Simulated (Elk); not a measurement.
# Al2Au: the cost of one run

Program: Elk 11.2.3 (patched build). Level of theory: DFT LDA, all-electron APW+lo and all-electron LAPW, scalar-relativistic unless said. These are calculated values, not measurements.

### 1 The structure to begin with

The structure is cubic, space group Fm-3m (No. 225). Conventional cell: a = 6.000 Å, b = 6.000 Å, c = 6.000 Å, α = 90.00°, β = 90.00°, γ = 90.00°. Around Al (site symmetry -43m) lie 4 Au at 2.60 Å. Au (site symmetry m-3m) is surrounded by 8 Al at 2.60 Å.

Coordinates:

```
Al Au
1.0
     0.00000    3.00000    3.00000
     3.00000    0.00000    3.00000
     3.00000    3.00000    0.00000
Al Au
2 1
Direct
  0.25000 0.25000 0.25000
  0.75000 0.75000 0.75000
  0.00000 0.00000 0.00000
```

Cartesian axes are those of the input's lattice vectors. The structure goes back to a database entry.

### 2 Reference run, ground state, Elk

elk.in

```
tasks
  0

xctype
  3

rgkmax
  7.5

gmaxvr
  14.0

lmaxapw
  9

lmaxo
  7

lmaxi
  2

nrmtscf
  1.5

lradstp
  4

nempty
  5

epspot
  1e-06

epsengy
  0.0001

maxscl
  150

swidth
  0.001

sppath
  './'

avec
  0.00000000000 5.66917837388 5.66917837388
  5.66917837388 0.00000000000 5.66917837388
  5.66917837388 5.66917837388 0.00000000000

atoms
  2
  'Al.in'
  2
  0.250000000000 0.250000000000 0.250000000000   0.000 0.000 0.000
  0.750000000000 0.750000000000 0.750000000000   0.000 0.000 0.000
  'Au.in'
  1
  0.000000000000 0.000000000000 0.000000000000   0.000 0.000 0.000

ngridk
  8 8 8
```

The species files are Elk's own, with muffin-tin radii of Al 1.99, Au 2.53 bohr and local orbitals added for Al d.

Run with:

```bash
OMP_NUM_THREADS=1 elk
```

Q: Estimate wall time and peak memory on 1 thread of Arm Neoverse V2, shared host.

About 25 s, with a peak of 0.08 GiB.
